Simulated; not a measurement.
# Ta3Ru: further runs on a relaxed guess, part 2 of 4

The task, for Ta3Ru: fit an equation of state.

DFT PBE, scalar-relativistic, plane waves, PAW. The steps go on from the part before.

## 8. Volume × 1.06

input.yaml

```yaml
crystal:
  lattice:
    - [4.6726666734, 0.0, 0.0]
    - [0.0, 4.6726666734, 0.0]
    - [0.0, 0.0, 3.2906630726]
  atoms:
    - { symbol: Ta, position: [0.0, 0.5, 0.0] }
    - { symbol: Ta, position: [0.5, 0.5, 0.5] }
    - { symbol: Ta, position: [0.5, 0.0, 0.0] }
    - { symbol: Ru, position: [0.0, 0.0, 0.5] }
basis:
  ecutwfc: 420
kpoints:
  mp_grid: { grid: [10, 10, 14] }
hamiltonian:
  xc: pbe
scf:
  occupations: { method: gaussian, width: 0.1 }
output:
  forces: true
  stress: true
  eigenvalues: true
relax:
  adjacent_minimum: "off"
  f_tol: 0.01
  max_steps: 30
  cell: { stress_tol: 0.1, fix: [volume] }
```

Launch:

```bash
$ dft run input.yaml --threads 1 --pin off --max-ram 2560MiB --backend cpu --events-out ev --progress --plain --runs-dir out
```

The log of the run:

```text
Warning: RAYON_NUM_THREADS=1 ignored (pool sized by the plan → 1); use --threads N
Engine: dft, x86_64-unknown-linux-gnu
Pseudopotentials: kind: paw
Pseudopotential: Ta, paw, valence charge 13, recommended cutoff 420 eV (normal), Ta.paw
Pseudopotential: Ru, paw, valence charge 16, recommended cutoff 420 eV (normal), Ru.paw
Functional definition: PBE
  parameter kappa = 0.804
  parameter beta = 0.06672455060314922
  exchange = pbe_x(kappa = kappa, mu = beta*pi^2/3)
  correlation = pbe_c(beta = beta)
Crystal: 4 atoms, lattice volume = 71.848 Å³
Basis set: ecut = 420 eV, 1419 PW (Γ), exchange–correlation on 64×64×48 points (8 copies of the dense FFT grid, shifted against one another)
Bands: 33, of which v1, the nominal top of the filled ones, is band 28 counted from 1 (27 counted from 0)
Symmetry: 16 space group operations
Space group: P4/mmm (ITA 123), of the structure as read, at distance tolerance 4.2e-5 Å
k-points: 168 of 1400
Non-local potential: Ta, projectors of the file, l = 0: 3, l = 1: 2, l = 2: 2, l = 3: 1
Non-local potential: Ru, projectors of the file, l = 0: 3, l = 1: 2, l = 2: 2, l = 3: 1
PAW form: soft (Blöchl's): semilocal exchange-correlation on the pseudo side does not see the compensation charge
PAW one-centre angular grid: Ta, 590 points (default); XC on 64 Gauss nodes
PAW one-centre angular grid: Ru, 590 points (default); XC on 64 Gauss nodes
Initial density: superposition of atomic densities (neutral atoms: chi_scale 0, normalization atom), corrected by the library's trained network
Initial wavefunctions: pseudopotential atomic-orbital guess
Functional: x = pbe(κ = 0.804, μ = 0.2195149727645171), c = pbe(β = 0.06672455060314922)
SCF iter   1: F=—  HF=-35676.300327 eV  |F-HF|=—  |Δ(HF+E_count)|=         —  Δρ=1.20e-2  dr2=2.46e-1  ethr=1.77e-3  ⟨swp⟩=4.4  Hψ=18882  notcnv=0
preconditioner: auto → Kerker (q_TF=auto, 2.609 Å⁻¹)  [metal: Δε(μ)=0.003 eV  Ē_g=4.183 eV  σ=0.100 eV  W_gap=0.02  n_scr=18 (ndim 8)  ℏωp=21.0 eV  f_vac=0.000  D(μ)=1.73/eV (n_scr^D=10)]
SCF iter   2: F=—  HF=-35676.284495 eV  |F-HF|=—  |Δ(HF+E_count)|=   1.58e-2  Δρ=5.32e-3  dr2=5.78e-2  ethr=4.48e-4  ⟨swp⟩=1.0  Hψ=6888  notcnv=0  defer=4
SCF iter   3: F=—  HF=-35676.278374 eV  |F-HF|=—  |Δ(HF+E_count)|=   6.12e-3  Δρ=8.78e-4  dr2=1.23e-3  ethr=1.05e-4  ⟨swp⟩=1.5  Hψ=5564  notcnv=0  defer=4
SCF iter   4: F=—  HF=-35676.278110 eV  |F-HF|=—  |Δ(HF+E_count)|=   2.65e-4  Δρ=1.60e-4  dr2=2.59e-5  ethr=2.23e-6  ⟨swp⟩=2.0  Hψ=7346  notcnv=0  defer=4
SCF iter   5: F=—  HF=-35676.278182 eV  |F-HF|=—  |Δ(HF+E_count)|=   7.25e-5  Δρ=4.39e-5  dr2=2.26e-6  ethr=4.71e-8  ⟨swp⟩=2.1  Hψ=9292  notcnv=0  defer=4
SCF iter   6: F=—  HF=-35676.278182 eV  |F-HF|=—  |Δ(HF+E_count)|=   3.80e-7  Δρ=1.62e-5  dr2=2.78e-7  ethr=4.11e-9  ⟨swp⟩=2.0  Hψ=7175  notcnv=0  defer=4
SCF iter   7: F=-35676.278182 eV  HF=-35676.278182 eV  |F-HF|=3.37e-9  |Δ(HF+E_count)|=   2.57e-8  Δρ=2.38e-6  dr2=5.38e-9  ethr=1.82e-10  ⟨swp⟩=8.2  Hψ=20779  notcnv=0
SCF 1 converged in 7 iterations: F = -35676.278182 eV  dr2 = 5.38e-9
relax step   1: F+E_penalty+E_count = -35676.27818163 eV  Δ(F+E_penalty+E_count) = +0.000e0 eV  max|allowed force component| = 1.049e-28 eV/Å  Δτ_max = 0.0000 Å  P = -11.646 GPa  Ω = 71.848 Å³  fix = [volume]  reactions: volume -11.646 GPa  (7 SCF iters, dr2 threshold 1.00e-7 eV, accepted)
Basis set: ecut = 420 eV, 1443 PW (Γ), exchange–correlation on 64×64×48 points (8 copies of the dense FFT grid, shifted against one another)
Initial density: handed on by an earlier stage of this run
Initial wavefunctions: those handed on with the density
iter 1 solved again at ethr=2.60e-7 eV; its pass at ethr=3.10e-3 eV (dr2=1.43e-4 eV) is discarded
SCF iter   1: F=—  HF=-35676.277727 eV  |F-HF|=—  |Δ(HF+E_count)|=         —  Δρ=5.13e-4  dr2=1.08e-4  ethr=2.60e-7  ⟨swp⟩=3.1  Hψ=29327  notcnv=0
preconditioner: auto → Kerker (q_TF=auto, 2.609 Å⁻¹)  [metal: Δε(μ)=0.019 eV  Ē_g=4.198 eV  σ=0.100 eV  W_gap=0.11  n_scr=18 (ndim 8)  ℏωp=21.0 eV  f_vac=0.000  D(μ)=1.76/eV (n_scr^D=10)]
SCF iter   2: F=—  HF=-35676.277725 eV  |F-HF|=—  |Δ(HF+E_count)|=   2.56e-6  Δρ=2.98e-4  dr2=3.70e-5  ethr=1.97e-7  ⟨swp⟩=1.0  Hψ=5544  notcnv=0
SCF iter   3: F=—  HF=-35676.277795 eV  |F-HF|=—  |Δ(HF+E_count)|=   7.00e-5  Δρ=3.10e-5  dr2=6.57e-7  ethr=6.72e-8  ⟨swp⟩=1.2  Hψ=5573  notcnv=0
iter 4 did not close the SCF: its close was put off for the readings that it lacked (scf_convergence_deferred on its scf_iter line)
SCF iter   4: F=-35676.277795 eV  HF=-35676.277795 eV  |F-HF|=2.39e-8  |Δ(HF+E_count)|=   8.67e-8  Δρ=8.03e-6  dr2=4.80e-8  ethr=1.19e-9  ⟨swp⟩=2.1  Hψ=8170  notcnv=0
iter 5 did not close the SCF: its close was put off for the readings that it lacked (scf_convergence_deferred on its scf_iter line)
SCF iter   5: F=-35676.277795 eV  HF=-35676.277795 eV  |F-HF|=1.59e-9  |Δ(HF+E_count)|=   1.20e-8  Δρ=1.86e-6  dr2=2.66e-9  ethr=8.73e-11  ⟨swp⟩=2.0  Hψ=8298  notcnv=0
SCF iter   6: F=-35676.277795 eV  HF=-35676.277795 eV  |F-HF|=3.64e-11  |Δ(HF+E_count)|=  4.15e-10  Δρ=3.98e-7  dr2=1.04e-10  ethr=4.84e-12  ⟨swp⟩=1.9  Hψ=16070  notcnv=0
SCF 2 converged in 6 iterations: F = -35676.277795 eV  dr2 = 1.04e-10
relax step   2: F+E_penalty+E_count = -35676.27779456 eV  Δ(F+E_penalty+E_count) = +3.871e-4 eV  max|allowed force component| = 1.223e-29 eV/Å  Δτ_max = 0.0000 Å  P = -11.625 GPa  Ω = 71.848 Å³  energy of the carried Pulay correction = +1.556e-6 eV  fix = [volume]  (6 SCF iters, dr2 threshold 9.36e-8 eV, rejected (line search))
Basis set: ecut = 420 eV, 1427 PW (Γ), exchange–correlation on 64×64×48 points (8 copies of the dense FFT grid, shifted against one another)
iter 1 solved again at ethr=1.52e-7 eV; its pass at ethr=3.10e-3 eV (dr2=8.34e-5 eV) is discarded
SCF iter   1: F=—  HF=-35676.278177 eV  |F-HF|=—  |Δ(HF+E_count)|=         —  Δρ=3.72e-4  dr2=5.85e-5  ethr=1.52e-7  ⟨swp⟩=3.0  Hψ=28831  notcnv=0
preconditioner: auto → Kerker (q_TF=auto, 2.609 Å⁻¹)  [metal: Δε(μ)=0.025 eV  Ē_g=4.198 eV  σ=0.100 eV  W_gap=0.14  n_scr=18 (ndim 8)  ℏωp=21.0 eV  f_vac=0.000  D(μ)=1.79/eV (n_scr^D=10)]
SCF iter   2: F=—  HF=-35676.278252 eV  |F-HF|=—  |Δ(HF+E_count)|=   7.55e-5  Δρ=2.15e-4  dr2=1.94e-5  ethr=1.06e-7  ⟨swp⟩=1.0  Hψ=5544  notcnv=0
SCF iter   3: F=—  HF=-35676.278251 eV  |F-HF|=—  |Δ(HF+E_count)|=   1.41e-6  Δρ=2.38e-5  dr2=4.06e-7  ethr=3.53e-8  ⟨swp⟩=1.1  Hψ=5571  notcnv=0
SCF iter   4: F=—  HF=-35676.278252 eV  |F-HF|=—  |Δ(HF+E_count)|=   1.09e-6  Δρ=6.50e-6  dr2=3.11e-8  ethr=7.38e-10  ⟨swp⟩=2.1  Hψ=8018  notcnv=0
SCF iter   5: F=—  HF=-35676.278252 eV  |F-HF|=—  |Δ(HF+E_count)|=   7.58e-9  Δρ=1.47e-6  dr2=1.59e-9  ethr=5.66e-11  ⟨swp⟩=2.0  Hψ=8227  notcnv=0
SCF iter   6: F=-35676.278252 eV  HF=-35676.278252 eV  |F-HF|=1.46e-11  |Δ(HF+E_count)|=  2.69e-10  Δρ=3.08e-7  dr2=6.30e-11  ethr=1.00e-12  ⟨swp⟩=4.8  Hψ=20388  notcnv=0
the search or the solves at the SCF's close seem to have found levels that the self-consistency loop had missed (the run counts 1). By its estimate they hold under 1e-12 electrons; where the run keeps them, the occupations were computed again with them
SCF 3 converged in 6 iterations: F = -35676.278252 eV  dr2 = 6.30e-11
relax step   3: F+E_penalty+E_count = -35676.27825188 eV  Δ(F+E_penalty+E_count) = -7.025e-5 eV  max|allowed force component| = 1.349e-28 eV/Å  Δτ_max = 0.0000 Å  P = -11.641 GPa  Ω = 71.848 Å³  energy of the carried Pulay correction = +4.319e-7 eV  fix = [volume]  reactions: volume -11.641 GPa  (6 SCF iters, accepted)
Initial wavefunctions: pseudopotential atomic-orbital guess (no wavefunctions were taken with the density)
iter 1 solved again at ethr=1.14e-7 eV; its pass at ethr=3.10e-3 eV (dr2=6.26e-5 eV) is discarded
SCF iter   1: F=—  HF=-35676.278164 eV  |F-HF|=—  |Δ(HF+E_count)|=         —  Δρ=9.45e-5  dr2=1.33e-7  ethr=1.14e-7  ⟨swp⟩=3.5  Hψ=35315  notcnv=0
preconditioner: auto → Kerker (q_TF=auto, 2.609 Å⁻¹)  [metal: Δε(μ)=0.024 eV  Ē_g=4.198 eV  σ=0.100 eV  W_gap=0.14  n_scr=18 (ndim 8)  ℏωp=21.0 eV  f_vac=0.000  D(μ)=1.79/eV (n_scr^D=10)]
SCF iter   2: F=—  HF=-35676.278251 eV  |F-HF|=—  |Δ(HF+E_count)|=   8.76e-5  Δρ=4.80e-5  dr2=3.45e-8  ethr=2.42e-10  ⟨swp⟩=2.5  Hψ=7462  notcnv=0
SCF iter   3: F=—  HF=-35676.278255 eV  |F-HF|=—  |Δ(HF+E_count)|=   3.38e-6  Δρ=1.23e-6  dr2=6.67e-10  ethr=6.27e-11  ⟨swp⟩=1.1  Hψ=5560  notcnv=0
iter 4 did not close the SCF: its close was put off for the readings that it lacked (scf_convergence_deferred on its scf_iter line)
SCF iter   4: F=-35676.278255 eV  HF=-35676.278255 eV  |F-HF|=5.09e-11  |Δ(HF+E_count)|=  9.90e-10  Δρ=3.37e-7  dr2=7.56e-11  ethr=1.21e-12  ⟨swp⟩=1.7  Hψ=5877  notcnv=0
iter 5 did not close the SCF: its close was put off for the readings that it lacked (scf_convergence_deferred on its scf_iter line)
SCF iter   5: F=-35676.278255 eV  HF=-35676.278255 eV  |F-HF|=1.46e-11  |Δ(HF+E_count)|=  7.28e-12  Δρ=6.08e-8  dr2=2.16e-12  ethr=1.00e-12  ⟨swp⟩=1.0  Hψ=5544  notcnv=0
iter 6 did not close the SCF: its close was put off for the readings that it lacked (scf_convergence_deferred on its scf_iter line)
SCF iter   6: F=-35676.278255 eV  HF=-35676.278255 eV  |F-HF|=7.28e-12  |Δ(HF+E_count)|=  1.46e-11  Δρ=7.91e-9  dr2=4.15e-14  ethr=1.00e-12  ⟨swp⟩=1.0  Hψ=5544  notcnv=0
iter 7 did not close the SCF: its close was put off for the readings that it lacked (scf_convergence_deferred on its scf_iter line)
SCF iter   7: F=-35676.278255 eV  HF=-35676.278255 eV  |F-HF|=7.28e-12  |Δ(HF+E_count)|=    0.00e0  Δρ=1.77e-9  dr2=1.08e-15  ethr=1.00e-12  ⟨swp⟩=1.0  Hψ=5544  notcnv=0
SCF iter   8: F=-35676.278255 eV  HF=-35676.278255 eV  |F-HF|=7.28e-12  |Δ(HF+E_count)|=  1.46e-11  Δρ=6.23e-10  dr2=2.61e-16  ethr=1.00e-12  ⟨swp⟩=1.7  Hψ=11955  notcnv=0
SCF 4 converged in 8 iterations: F = -35676.278255 eV  dr2 = 2.61e-16
relax step   4: F+E_penalty+E_count = -35676.27825465 eV  Δ(F+E_penalty+E_count) = -2.776e-6 eV  max|allowed force component| = 8.520e-29 eV/Å  Δτ_max = 0.0000 Å  P = -11.641 GPa  Ω = 71.848 Å³  fix = [volume]  reactions: volume -11.641 GPa  stress off target by 3.97e-3 GPa on what of the cell is left free  SCF on the basis re-selected at this cell (its energy is not comparable with the rows above)  (8 SCF iters)
basis re-selected at this cell: Δ(F+E_penalty+E_count) = -2.776e-6 eV, ΔP = -0.000 GPa vs the last step (what re-selecting the basis moved, of the pressure what is left beyond the Pulay correction that the steps carried, after the strain that the cell walked since its last selection, with what the two solves' SCF thresholds leave and, on support functions, any second-order correction that the steps lacked; it is no measure of the basis error at this ecutwfc). This SCF's stress stands 3.97e-3 GPa from its target on what of the cell is left free (relax.cell.stress_tol is 1.00e-1 GPa) and its largest allowed force component is 8.52e-29 eV/Å (relax.f_tol is 1.00e-2 eV/Å): within both
SCF converged after 8 iterations
Free energy (F): -35676.278255 eV
Harris-Foulkes:  -35676.278255 eV  (|F-HF|=7.28e-12)
Internal energy: -35676.269288 eV  (E = F + TS)
E sigma→0 (E₀):  -35676.273771 eV
Entropy (-TS):   -0.008967 eV (-2.242 meV/atom)
Fermi energy:    18.521256 eV
--- Per-component energies (eV) ---
  E_band       = -459.841315
  E_kinetic    = 1602.695229
  E_local      = -3242.479882  (includes V_loc(G=0)·N_el)
  E_nonlocal   = 385.034844
  E_hartree    = 1100.749816
  E_xc         = -843.033415
  E_vxc        = -847.447437  (∫ρ·V_xc dr)
  E_paw        = -28649.453341  (= ΣΔE_a)
  E_vpaw       = -559.143973  (= ΣTr[D̂ρ^β])
  E_aug_tail   = 0.000273  (compensation charges beyond the density's cutoff)
  E_ewald      = -6029.782811
  E_smearing   = -0.008967  (= −TS)
  E_closure    = 0.000000  (closes the sum)
  Σ components = -35676.278255   (vs F -35676.278255, Δ=0.00e0)
--- Forces (eV/Å), atoms counted from 1 ---
  atom   1  Ta     0.00000000     0.00000000     0.00000000
  atom   2  Ta     0.00000000    -0.00000000     0.00000000
  atom   3  Ta    -0.00000000     0.00000000     0.00000000
  atom   4  Ru    -0.00000000    -0.00000000     0.00000000
  max |Σ_I F_I| component: 1.64e-28 eV/Å
--- Stress (GPa, compression-positive) ---
      -11.638575       0.000000       0.000000
        0.000000     -11.638575       0.000000
        0.000000       0.000000     -11.644528
  P = ⅓ Tr σ = -11.6406 GPa (-116.406 kbar)
--- Band table (eV; the first three rows and the last of 168) ---
  k-point 0: bands = ["-54.2210", "-49.2586", "-49.2375", "-48.5441", "-24.2096", "-24.1734", "-24.1734", "-16.0290", "-16.0290", "-15.7385", "-15.7385", "-15.7360", "-15.6016", "-14.8703", "-14.8315", "-14.8315", "10.6105", "13.6881", "13.8156", "14.1775", "14.2725", "15.8569", "15.8569", "17.7756", "18.1887", "18.1887", "19.3382", "19.4083", "19.5851", "19.5851", "21.2448", "22.2086", "22.6817"]
  k-point 1: bands = ["-54.2208", "-49.2579", "-49.2371", "-48.5441", "-24.2129", "-24.1728", "-24.1728", "-16.0194", "-16.0194", "-15.7425", "-15.7370", "-15.7370", "-15.6123", "-14.8869", "-14.8423", "-14.8423", "10.7194", "13.7916", "13.9087", "14.2317", "14.3636", "15.8448", "15.8448", "17.8247", "18.1572", "18.1572", "19.3001", "19.4195", "19.4195", "19.4296", "21.2911", "22.2698", "22.5683"]
  k-point 2: bands = ["-54.2202", "-49.2559", "-49.2360", "-48.5440", "-24.2220", "-24.1711", "-24.1711", "-15.9921", "-15.9921", "-15.7604", "-15.7318", "-15.7318", "-15.6423", "-14.9336", "-14.8739", "-14.8739", "11.0391", "14.0884", "14.1722", "14.3931", "14.6265", "15.8151", "15.8151", "17.9730", "18.0606", "18.0606", "19.0337", "19.0337", "19.1751", "19.4826", "21.4237", "22.1107", "22.1107"]
  k-point 167: bands = ["-54.2167", "-49.2369", "-49.2369", "-48.5433", "-24.2841", "-24.1651", "-24.1651", "-16.1240", "-15.9999", "-15.9999", "-15.8800", "-15.6885", "-15.5562", "-14.9226", "-14.9226", "-14.8229", "13.6587", "13.6587", "13.7539", "14.0248", "15.5208", "16.0703", "16.0703", "16.6658", "18.6276", "18.8520", "19.3234", "19.6439", "19.6439", "19.9410", "21.1367", "21.1367", "22.4789"]
--- Relaxed structure (3 steps of the walk, 2 accepted, 1 SCFs on fresh bases) ---
  F+E_penalty+E_count = -35676.27825465 eV   max|allowed force component| = 8.520e-29 eV/Å   (the final SCF, on the basis selected at the relaxed cell)
  cell:  # Å, volume = 71.8477 Å³
    - [4.675125248448703, 0.0, 0.0]
    - [0.0, 4.675125248448703, 0.0]
    - [0.0, 0.0, 3.2872029664415003]
  atoms:
    - { symbol: Ta, position: [-1.2183139541552835e-46, 0.49999999999999994, 0.0] }
    - { symbol: Ta, position: [0.49999999999999994, 0.49999999999999994, 0.49999999999999994] }
    - { symbol: Ta, position: [0.49999999999999994, 9.371645801194488e-48, 0.0] }
    - { symbol: Ru, position: [-1.2183139541552835e-46, 9.371645801194488e-48, 0.49999999999999994] }
```

It took 66 s on 1 thread of Intel Xeon at 2.70GHz, shared host; peak memory 0.59 GiB.

Step by step:

| step | E - E(step 1) (eV/cell) | largest force component (eV/Å) | pressure (GPa) | volume (Å³) |
| --- | --- | --- | --- | --- |
| 1 | 0.0000 | 0.0000 | -11.65 | 71.85 |
| 2 | 0.0004 | 0.0000 | -11.62 | 71.85 |
| 3 | -0.0001 | 0.0000 | -11.64 | 71.85 |
| 4 | -0.0001 | 0.0000 | -11.64 | 71.85 |

Step 1 is the start. Step 4 repeats the geometry before it on a plane-wave basis chosen anew for that cell, so its energy need not be comparable with the rows above. Step 2 was tried and not accepted.

|  | before | after | change |
| --- | --- | --- | --- |
| a (Å) | 4.673 | 4.675 | +0.1 % |
| b (Å) | 4.673 | 4.675 | +0.1 % |
| c (Å) | 3.291 | 3.287 | -0.1 % |
| volume (Å³/atom) | 17.96 | 17.96 | 0.0 % |
| shortest distance (Å) | 2.858 | 2.858 | 0.0 % |
| space group (0.01 Å) | P4/mmm | P4/mmm | same |

Forces and stress were held to the start's 16 operations: a distortion of lower symmetry was not tested.

## 9. Volume × 0.91

input.yaml, as its differences from that of step 8:

```diff
@@ -2,5 +2,5 @@
   lattice:
-    - [4.6726666734, 0.0, 0.0]
-    - [0.0, 4.6726666734, 0.0]
-    - [0.0, 0.0, 3.2906630726]
+    - [4.4396062053, 0.0, 0.0]
+    - [0.0, 4.4396062053, 0.0]
+    - [0.0, 0.0, 3.1293896964]
   atoms:
```

Launch:

```bash
$ dft run input.yaml --threads 1 --pin off --max-ram 2560MiB --backend cpu --events-out ev --progress --plain --runs-dir out
```

The log of the run, cut to the lines that bear on the results:

```text
[...]
relax step   2: F+E_penalty+E_count = -35675.98237619 eV  Δ(F+E_penalty+E_count) = -1.535e-9 eV  max|allowed force component| = 1.168e-28 eV/Å  Δτ_max = 0.0000 Å  P = +25.646 GPa  Ω = 61.681 Å³  fix = [volume]  reactions: volume +25.646 GPa  stress off target by 8.78e-2 GPa on what of the [...]
SCF converged after 8 iterations
Free energy (F): -35675.982376 eV
[...]
E sigma→0 (E₀):  -35675.978157 eV
[...]
  cell:  # Å, volume = 61.6806 Å³
    - [4.4396062053, 0.0, 0.0]
    - [0.0, 4.4396062053, 0.0]
    - [0.0, 0.0, 3.1293896964]
  atoms:
    - { symbol: Ta, position: [0.0, 0.49999999999999994, 0.0] }
    - { symbol: Ta, position: [0.49999999999999994, 0.49999999999999994, 0.49999999999999994] }
    - { symbol: Ta, position: [0.49999999999999994, 0.0, 0.0] }
    - { symbol: Ru, position: [0.0, 0.0, 0.49999999999999994] }
```

It took 34 s on 1 thread of Intel Xeon at 2.70GHz, shared host; peak memory 0.56 GiB.

[end of part 2 of 4]
